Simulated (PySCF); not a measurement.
# SnH2 (SMILES [H][Sn][H]) at B2PLYP/STO-3G

What is the vertical singlet–triplet gap of SnH2 at B2PLYP/STO-3G? The job is set up through a Python script.

The calculation is run with PySCF 2.14.0.

10 further runs of the same task are left out: 1 that didn't finish, 9 set aside as unsound or not needed.

**1. Starting point**

SnH2 has 3 atoms, charge 0, and is taken as a singlet. As SMILES, `[H][Sn][H]`. Geometry: a GFN2-xTB relaxation, a rough one for these elements and not checked as a minimum.

Bond lengths: Sn1–H2 1.800 Å, Sn1–H3 1.800 Å. Angles: H2–Sn1–H3 87.0°.

**2. The energy at B2PLYP/STO-3G**

Input file input.py:

```python
from pyscf import gto, dft, mp

mol = gto.M(
    atom='''
Sn     0.009751    -0.016743    -1.644194
H      2.336609    -0.033580     0.836790
H     -2.346360     0.050323     0.807404
''',
    verbose=3,
    unit='bohr',
    basis='sto-3g',
    max_memory=1860,
)

mf = dft.RKS(mol)
mf.xc = '0.53*HF + 0.47*B88, 0.73*LYP'
mf.conv_tol = 1e-10
mf.grids.level = 5
mf.kernel()
if not mf.converged:
    mf = mf.newton().run(mf.mo_coeff, mf.mo_occ)

pt = mp.MP2(mf, frozen=18).run()
e_tot = mf.e_tot + 0.27 * pt.e_corr
print('PT2 part  %.8f' % (0.27 * pt.e_corr))
print('E = %.10f Eh' % e_tot)
```

Run with:

```
$ OMP_NUM_THREADS=1 python input.py
```

Standard output:

```text
converged SCF energy = -5965.93807351261
E(RMP2) = -5965.98357544939  E_corr = -0.045501936773027
E(SCS-RMP2) = -5965.99256816389  E_corr = -0.0544946512751487
PT2 part  -0.01228552
E = -5965.9503590355 Eh
```

Run time: 1.2 s. Hardware: 1 thread of AMD EPYC 9R45 (Zen 5), shared host; peak memory 0.22 GiB.

**3. The triplet**

Input file calc.py:

```python
from pyscf import gto, dft, mp

mol = gto.M(
    atom=[
    ('Sn', (0.005160, -0.008860, -0.870070)),
    ('H', (1.236480, -0.017770, 0.442810)),
    ('H', (-1.241640, 0.026630, 0.427260)),
],
    max_memory=1860,
    basis='sto-3g',
    verbose=3,
    spin=2,
)

calc0 = dft.UKS(mol, xc='0.53*HF + 0.47*B88, 0.73*LYP')
calc0.grids.level = 5
calc0.conv_tol = 1e-10
calc0.kernel()
if not calc0.converged:
    calc0 = calc0.newton().run(calc0.mo_coeff, calc0.mo_occ)

pt = mp.MP2(calc0, frozen=18).run()
e_final = calc0.e_tot + 0.27 * pt.e_corr
print('PT2 part  %.8f' % (0.27 * pt.e_corr))
print('Final energy', e_final)
```

Run with:

```
$ OMP_NUM_THREADS=1 python calc.py
```

Standard output:

```text
WARN: HOMO -0.372916040280209 >= LUMO -0.494310669266722

converged SCF energy = -5965.89386628611  <S^2> = 2.0012418  2S+1 = 3.0008277
E(UMP2) = -5965.92856964649  E_corr = -0.0347033603869287
E(SCS-UMP2) = -5965.93518651591  E_corr = -0.0413202298007704
PT2 part  -0.00936991
Final energy -5965.90323619341
```

Run time: 1.9 s. Hardware: 1 thread of AMD EPYC 9R45 (Zen 5), shared host; peak memory 0.22 GiB.

**4. Outcome**

At B2PLYP/STO-3G, 18 core orbitals frozen:

| quantity | value |
| --- | --- |
| singlet: total energy | -5965.95036 Eh |
| singlet: dipole moment (SCF part) | 0.03 D |
| singlet: HOMO energy (SCF part's orbitals) | -3.84 eV |
| singlet: LUMO energy (SCF part's orbitals) | 2.02 eV |
| singlet: HOMO–LUMO gap (SCF part's orbitals) | 5.87 eV |
| triplet: total energy | -5965.90324 Eh |
| triplet: dipole moment (SCF part) | 2.07 D |
| triplet: HOMO energy (SCF part's orbitals) (highest over α and β) | -2.70 eV |
| triplet: LUMO energy (SCF part's orbitals) (lowest over α and β) | 0.72 eV |
| triplet: ⟨S²⟩ | 2.001 |
| vertical energy of the triplet above the singlet | 1.282 eV |

What this shows: At this shape the triplet lies 1.28 eV (124 kJ/mol) above the singlet. In a minimal basis such a difference can be off by several eV, whatever the method. Mulliken charges (singlet) run from -0.21 on H2 to +0.42 on Sn1; they depend strongly on the basis. Relativity is left out (singlet) although the molecule holds a heavy atom. Relativity is left out (triplet) although the molecule holds a heavy atom.
